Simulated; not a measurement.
# GeBr: from a guess to a relaxed structure, part 3 of 3

Where does this trial cell of GeBr go when cell and atoms are let free?

DFT PBE, scalar-relativistic, plane waves, PAW. The steps go on from the part before.

**6. A run with other settings**

input.yaml reads:

```yaml
crystal:
  lattice:
    - [3.4019518896, 0.0, 0.0]
    - [0.0, 3.4019518896, 0.0]
    - [0.0, 0.0, 5.2166279589]
  atoms:
    - { symbol: Ge, position: [0.0, 0.0, 0.5] }
    - { symbol: Br, position: [0.0, 0.0, 0.0] }
basis:
  ecutwfc: 420
kpoints:
  mp_grid: { grid: [1, 1, 1] }
hamiltonian:
  xc: pbe
scf:
  occupations: { method: gaussian, width: 0.1 }
  max_iter: 50
output:
  forces: true
  eigenvalues: true
  stress: true
```

Run with:

```sh
> dft run input.yaml --threads 1 --pin off --max-ram 2560MiB --backend cpu --events-out ev --progress --plain --runs-dir out
```

Output, shortened:

```text
Warning: RAYON_NUM_THREADS=1 ignored (pool sized by the plan → 1); use --threads N
[...]
Pseudopotentials: kind: paw
Pseudopotential: Ge, paw, valence charge 14, recommended cutoff 420 eV (normal), Ge.paw
Pseudopotential: Br, paw, valence charge 7, recommended cutoff 420 eV (normal), Br.paw
Functional definition: PBE
[...]
Crystal: 2 atoms, lattice volume = 60.373 Å³
[...]
  atom   1  Ge    -0.00000000     0.00000000     0.00000000
  atom   2  Br     0.00000000     0.00000000     0.00000000
[...]
--- Stress (GPa, compression-positive) ---
       26.230832       0.000000       0.000000
        0.000000      26.230832       0.000000
        0.000000       0.000000      -7.996352
  P = ⅓ Tr σ = 14.8218 GPa (148.218 kbar)
--- Band table (eV) ---
  k-point 0: bands = ["-19.9881", "-19.9285", "-19.9285", "-19.8908", "-19.8534", "-10.5431", "-3.2861", "-0.9582", "3.5731", "3.5731", "8.8204", "8.8204", "10.1274", "10.7889", "12.0667"]
```

Run time: 1.7 s. Hardware: 1 thread of Intel Xeon at 2.50GHz (Skylake/Cascade Lake), shared host; peak memory 0.29 GiB.

**7. Can this result be trusted?**

This run ends as converged. That alone doesn't make the input a sound one.

Look at the input: kpoints.mp_grid.grid is [1, 1, 1]. The zone is sampled at a single point, which suits only large cells or molecules.

To undo it: set kpoints.mp_grid.grid to [16, 16, 12].

```csv
run,ending,energy change,pressure (GPa),gap (eV),force (eV/Å),cycles,time
step 5,converged,0,0.0,0.00,0.00,-,65 s
altered,converged,+1.99 eV/atom,14.8,0.00,0.00,11,1.7 s
```

Changing the k-point mesh moves the energy by +1.99 eV/atom, and the pressure goes from 0.0 to 14.8 GPa. Sampling errors of the energy have no fixed sign.

**8. Summary of results**

The summary covers parts 1 to 3. Changes of volume or cell count from the first structure of part 1.

| quantity | value |
| --- | --- |
| symmetry at the end (tolerance 0.05 Å) | space group P4/mmm (No. 123) |
| conventional cell | a = 3.402 Å, b = 3.402 Å, c = 5.217 Å, α = 90.00°, β = 90.00°, γ = 90.00° |
| volume | 30.19 Å³/atom |
| energy over the elements | +0.21 eV/atom |
| gap on the mesh | none (metal) |

**Reading.** The space group P4/mmm (No. 123) is kept, and the volume per atom grows by 11.1 % from the first guess. With a positive formation energy it can't be a ground state. No finished test with a distortion of lower symmetry is shown, so the end may be a saddle point. The final runs have no spin polarisation, so no magnetic state was tried and one may lie lower.
